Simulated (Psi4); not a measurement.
**SiH2OF2 (SMILES O[SiH](F)F) at B2PLYP/6-311+G(d,p) (density fitting for correlation)**

What is the vertical electron affinity of SiH2OF2 at B2PLYP/6-311+G** (density fitting for correlation)? 

The calculation is run with Psi4 1.11.

2 further runs of the same task are left out: 2 set aside as unsound or not needed.

## (1) The structure to begin with

SiH2OF2: 6 atoms, total charge 0, spin state singlet. SMILES: `O[SiH](F)F`. Geometry: relaxed at PBE0-D4/def2-TZVP. This is one conformer, not always the lowest.

Bond lengths: O1–Si2 1.614 Å, Si2–F3 1.584 Å, Si2–F4 1.584 Å, O1–H5 0.958 Å, Si2–H6 1.463 Å. Angles: O1–Si2–F3 111.2°, O1–Si2–F4 111.2°, F3–Si2–F4 105.5°, O1–Si2–H6 108.6°, F3–Si2–H6 110.2°, F4–Si2–H6 110.2°, Si2–O1–H5 120.9°.

## (2) A single-point energy at B2PLYP/6-311+G(d,p) (density fitting for correlation)

Input file calc.py:

```python
import psi4

psi4.set_memory(1600000000)
psi4.set_num_threads(1)
psi4.core.set_output_file('run.log', False)

molecule = psi4.geometry("""
0 1
O      0.027700     1.137900    -0.556400
Si     0.121400    -0.236200     0.285200
F      0.731800    -1.405100    -0.592400
F     -1.315500    -0.739700     0.722100
H     -0.477400     1.183000    -1.369500
H      0.954100    -0.003800     1.464900
symmetry c1
""")

psi4.set_options({
    'puream': True,
    'e_convergence': 1e-09,
    'd_convergence': 1e-08,
    'scf_type': 'pk',
    'dft_radial_points': 99,
    'dft_spherical_points': 590,
    'num_frozen_docc': 8,
})

energy_value = psi4.energy('b2plyp/6-311+G**', molecule=molecule)
print(f'total energy {energy_value:.8f} hartree = {energy_value * 27.211386:.5f} eV')
```

Command:

```
python calc.py
```

run.log:

```text
[...]
  Running in c1 symmetry.
[...]
  Nuclear repulsion =  188.413949648360358
[...]
  Multiplicity = 1
[...]
  Nalpha       = 21
  Nbeta        = 21
[...]
    Number of basis functions: 108
[...]
   @RKS iter   1:  -565.14923241772124   -5.49475e-01   7.12834e-03 DIIS/ADIIS
[...]
   @RKS iter  10:  -565.33173740460052   -7.38964e-12   4.30179e-09 DIIS
[...]
    Orbital Energies [Eh]
    ---------------------
    Doubly Occupied:
       1A    -67.324841     2A    -25.367723     3A    -25.367690
       4A    -19.761623     5A     -5.722900     6A     -3.979728
       7A     -3.979046     8A     -3.976402     9A     -1.392776
      10A     -1.371935    11A     -1.189768    12A     -0.703190
      13A     -0.636856    14A     -0.606815    15A     -0.584539
      16A     -0.567730    17A     -0.546449    18A     -0.529243
      19A     -0.478910    20A     -0.460105    21A     -0.449909
[...]
  @RKS Final Energy:  -565.33173740460052
   => Energetics <=
    Nuclear Repulsion Energy =            188.4139496483603580
    One-Electron Energy =               -1159.8765413493820233
    Two-Electron Energy =                 430.7020733618965664
    DFT Exchange-Correlation Energy =     -24.5712190654754963
    Empirical Dispersion Energy =           0.0000000000000000
    VV10 Nonlocal Energy =                  0.0000000000000000
    Total Energy =                       -565.3317374046006307
[...]
 Multipole Moments:
 ------------------------------------------------------------------------------------
     Multipole            Electronic (a.u.)      Nuclear  (a.u.)        Total (a.u.)
 ------------------------------------------------------------------------------------
 L = 1.  Multiply by 2.5417464519 to convert [e a0] to [Debye]
 Dipole X            :         -1.0306567            1.0015033           -0.0291534
 Dipole Y            :         -2.7395122            3.1340290            0.3945168
 Dipole Z            :         -0.2182002           -0.0296639           -0.2478641
 Magnitude           :                                                    0.4668298
[...]
```

Standard output:

```text
total energy -565.56324567 hartree = -15389.75979 eV
```

It took 14 s on 1 thread of Intel Xeon Platinum 8488C (Sapphire Rapids), shared host; peak memory 0.58 GiB.

## (3) The doublet anion at the same level

Input file job.json:

```json
{
 "schema_name": "qcschema_input",
 "schema_version": 1,
 "molecule": {
  "schema_name": "qcschema_molecule",
  "schema_version": 2,
  "symbols": ["O", "Si", "F", "F", "H", "H"],
  "geometry": [0.05234541, 2.15031936, -1.05144362, 0.22941275, -0.44635331, 0.53894989, 1.38290158, -2.65525418, -1.11947376, -2.48593472, -1.39783041, 1.36457123, -0.90215525, 2.23554601, -2.58797993, 1.8029877, -0.00718096, 2.7682598],
  "molecular_charge": -1,
  "molecular_multiplicity": 2,
  "fix_symmetry": "c1"
 },
 "driver": "energy",
 "model": {
  "method": "b2plyp",
  "basis": "6-311+G**"
 },
 "keywords": {
  "reference": "uks",
  "puream": true,
  "e_convergence": 1e-09,
  "d_convergence": 1e-08,
  "scf_type": "pk",
  "dft_radial_points": 99,
  "dft_spherical_points": 590,
  "num_frozen_docc": 8,
  "maxiter": 200
 }
}
```

Command:

```
psi4 --qcschema job.json -n 1 --memory 1600MB
```

stdout:

```text
[...]
  Running in c1 symmetry.
[...]
  Nuclear repulsion =  188.413949584393976
[...]
  Multiplicity = 2
[...]
  Nalpha       = 22
  Nbeta        = 21
[...]
    Number of basis functions: 108
[...]
   @UKS iter   1:  -564.99730280133997   -3.97546e-01   8.00889e-03 DIIS/ADIIS
[...]
   @UKS iter  17:  -565.28788601893132   -8.37872e-11   8.53680e-09 DIIS
[...]
   @S^2 Observed:                7.502412944E-01
[...]
    Orbital Energies [Eh]
    ---------------------
    Alpha Occupied:
       1A    -67.162029     2A    -25.210143     3A    -25.210126
       4A    -19.573896     5A     -5.559859     6A     -3.816717
       7A     -3.815838     8A     -3.813352     9A     -1.235939
      10A     -1.215503    11A     -1.004825    12A     -0.536188
      13A     -0.466043    14A     -0.450651    15A     -0.426836
      16A     -0.408685    17A     -0.389655    18A     -0.373136
      19A     -0.309261    20A     -0.298876    21A     -0.266697
      22A      0.074205
    Alpha Virtual:
      23A      0.146932    24A      0.156535    25A      0.158274
[...]
  @UKS Final Energy:  -565.28788601893132
   => Energetics <=
    Nuclear Repulsion Energy =            188.4139495843939756
    One-Electron Energy =               -1166.7583533799925135
    Two-Electron Energy =                 437.6866124298348382
    DFT Exchange-Correlation Energy =     -24.6300946531676423
    Empirical Dispersion Energy =           0.0000000000000000
    VV10 Nonlocal Energy =                  0.0000000000000000
    Total Energy =                       -565.2878860189312036
[...]
 Multipole Moments:
 ------------------------------------------------------------------------------------
     Multipole            Electronic (a.u.)      Nuclear  (a.u.)        Total (a.u.)
 ------------------------------------------------------------------------------------
 L = 1.  Multiply by 2.5417464519 to convert [e a0] to [Debye]
 Dipole X            :         -0.0729979            1.0015033            0.9285054
 Dipole Y            :         -4.1027862            3.1340290           -0.9687572
 Dipole Z            :          1.9723947           -0.0296639            1.9427308
 Magnitude           :                                                    2.3611048
[...]
```

The result, in JSON:

```text
{
 "driver": "energy",
 "model": {
  "method": "b2plyp",
  "basis": "6-311+G**"
 },
 "success": true,
 "return_result": -565.523310903903,
 "properties": {
  "calcinfo_nbasis": 108,
  "calcinfo_nmo": 108,
  "calcinfo_nalpha": 22,
  "calcinfo_nbeta": 21,
  "calcinfo_natom": 6,
  "nuclear_repulsion_energy": 188.41394958439398,
  "return_energy": -565.523310903903,
  "scf_one_electron_energy": -1166.7583533799925,
  "scf_two_electron_energy": 437.68661242983484,
  "scf_xc_energy": -24.630094653167642,
  "scf_dipole_moment": [0.928505350614427, -0.9687572186219628, 1.9427308437284543],
  "scf_total_energy": -565.2878860189313,
  "scf_iterations": 17
 }
}
```

It took 29 s on 1 thread of Intel Xeon Platinum 8488C (Sapphire Rapids), shared host; peak memory 0.58 GiB.

## (4) Outcome

At B2PLYP/6-311+G** (density fitting for correlation), 8 core orbitals frozen:

| quantity | value |
| --- | --- |
| singlet SiH2OF2: total energy | -565.56325 Eh |
| singlet SiH2OF2: HOMO energy (SCF part's orbitals) | -12.24 eV |
| singlet SiH2OF2: LUMO energy (SCF part's orbitals) | 0.45 eV |
| singlet SiH2OF2: HOMO–LUMO gap (SCF part's orbitals) | 12.69 eV |
| doublet anion: total energy | -565.52331 Eh |
| doublet anion: HOMO energy (SCF part's orbitals) (highest over α and β) | 2.02 eV |
| doublet anion: LUMO energy (SCF part's orbitals) (lowest over α and β) | 4.00 eV |
| doublet anion: ⟨S²⟩ | 0.750 |
| vertical electron affinity (to the doublet anion) | -1.087 eV |

In words: The anion lies 1.09 eV (25 kcal/mol) above the neutral: the electron isn't bound at this level, and such a value depends on the basis. The HOMO (doublet anion) lies at positive energy, 2.02 eV; only total energies tell whether the electron is bound.
